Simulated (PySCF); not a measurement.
# C2H2BCl2 (SMILES [H]/[C]=C\B(Cl)Cl) at UMP2/def2-SVP

What is the vertical ionisation energy of C2H2BCl2 at UMP2/def2-SVP? Input form: a Python script.

The calculation is run with PySCF 2.14.0.

**1. The structure to begin with**

The species is C2H2BCl2 (7 atoms), meant as a doublet with charge 0. As SMILES, `[H]/[C]=C\B(Cl)Cl`. Geometry: relaxed at GFN2-xTB.

Bond lengths: C1–C2 1.302 Å, C2–B3 1.570 Å, B3–Cl4 1.718 Å, B3–Cl5 1.716 Å, C1–H6 1.068 Å, C2–H7 1.087 Å. Angles: C1–C2–B3 126.3°, C2–B3–Cl4 119.6°, C2–B3–Cl5 121.2°, Cl4–B3–Cl5 119.2°, C1–C2–H7 118.6°, B3–C2–H7 115.1°, C2–C1–H6 136.5°.

**2. A single-point energy at UMP2/def2-SVP**

File job.py:

```python
from pyscf import gto, mp

system = gto.M(
    atom=[
    ('C', (0.469540, 0.035260, 1.535910)),
    ('C', (0.298370, -0.537840, 0.379440)),
    ('B', (-0.323810, 0.123010, -0.901160)),
    ('Cl', (-0.469500, -0.796000, -2.345600)),
    ('Cl', (-0.863020, 1.751730, -0.888820)),
    ('H', (0.281070, 0.996890, 1.959370)),
    ('H', (0.607350, -1.573050, 0.260860)),
],
    basis='def2-svp',
    verbose=3,
    spin=1,
    max_memory=1860,
    charge=0,
)

mf = system.UHF()
mf.conv_tol = 1e-10
mf.kernel()
if not mf.converged:
    mf = mf.newton().run(mf.mo_coeff, mf.mo_occ)

pt = mp.MP2(mf, frozen=13).run()
etot = pt.e_tot
print('Final energy', etot)
```

Run with:

```
$ OMP_NUM_THREADS=1 python job.py
```

What it wrote:

```text
converged SCF energy = -1020.23341828699  <S^2> = 0.95376718  2S+1 = 2.1943265
E(UMP2) = -1020.79789655568  E_corr = -0.564478268689762
E(SCS-UMP2) = -1020.78090991846  E_corr = -0.547491631467814
Final energy -1020.7978965556789
```

It took 3.6 s on 1 thread of Arm Neoverse V1, shared host; peak memory 0.21 GiB.

**3. The singlet cation, same level**

File job.py:

```python
from pyscf import gto, mp

mol = gto.M(
    atom='''
C      0.469540     0.035260     1.535910
C      0.298370    -0.537840     0.379440
B     -0.323810     0.123010    -0.901160
Cl    -0.469500    -0.796000    -2.345600
Cl    -0.863020     1.751730    -0.888820
H      0.281070     0.996890     1.959370
H      0.607350    -1.573050     0.260860
''',
    basis='def2-svp',
    charge=1,
    verbose=3,
    spin=0,
    max_memory=1860,
)

mf = mol.RHF()
mf.conv_tol = 1e-10
mf.kernel()
if not mf.converged:
    mf = mf.newton().run(mf.mo_coeff, mf.mo_occ)

pt = mp.MP2(mf, frozen=13).run()
e_tot = pt.e_tot
print(f'total energy: {e_tot:.8f} hartree')
```

Run with:

```
$ OMP_NUM_THREADS=1 python job.py
```

What it wrote:

```text
converged SCF energy = -1019.88450703256
E(RMP2) = -1020.46620453457  E_corr = -0.581697502015096
E(SCS-RMP2) = -1020.45269148837  E_corr = -0.568184455810643
total energy: -1020.46620453 hartree
```

Wall time 2.1 s (1 thread of Arm Neoverse V1, shared host); peak memory 0.2 GiB.

**4. What came out**

At UMP2/def2-SVP, 13 core orbitals frozen:

| quantity | value |
| --- | --- |
| doublet C2H2BCl2: total energy | -1020.79790 Eh |
| doublet C2H2BCl2: dipole moment (Hartree–Fock density) | 1.07 D |
| doublet C2H2BCl2: HOMO energy (Hartree–Fock orbitals) (highest over α and β) | -11.05 eV |
| doublet C2H2BCl2: LUMO energy (Hartree–Fock orbitals) (lowest over α and β) | 1.62 eV |
| doublet C2H2BCl2: correlation energy (13 core orbitals frozen) | -564.5 mEh |
| doublet C2H2BCl2: ⟨S²⟩ of the reference determinant | 0.954 |
| singlet cation: total energy | -1020.46620 Eh |
| singlet cation: HOMO energy (Hartree–Fock orbitals) | -17.11 eV |
| singlet cation: LUMO energy (Hartree–Fock orbitals) | -7.34 eV |
| singlet cation: HOMO–LUMO gap (Hartree–Fock orbitals) | 9.77 eV |
| singlet cation: correlation energy (13 core orbitals frozen) | -581.7 mEh |
| vertical ionisation energy (to the singlet cation) | 9.026 eV |

**Reading.** The vertical ionisation energy comes to 9.03 eV (208 kcal/mol). Only the singlet of the ionised species was computed; a triplet could lie lower. ⟨S²⟩ (doublet C2H2BCl2) is 0.95 where a pure doublet has 0.75: the reference is spin-contaminated.
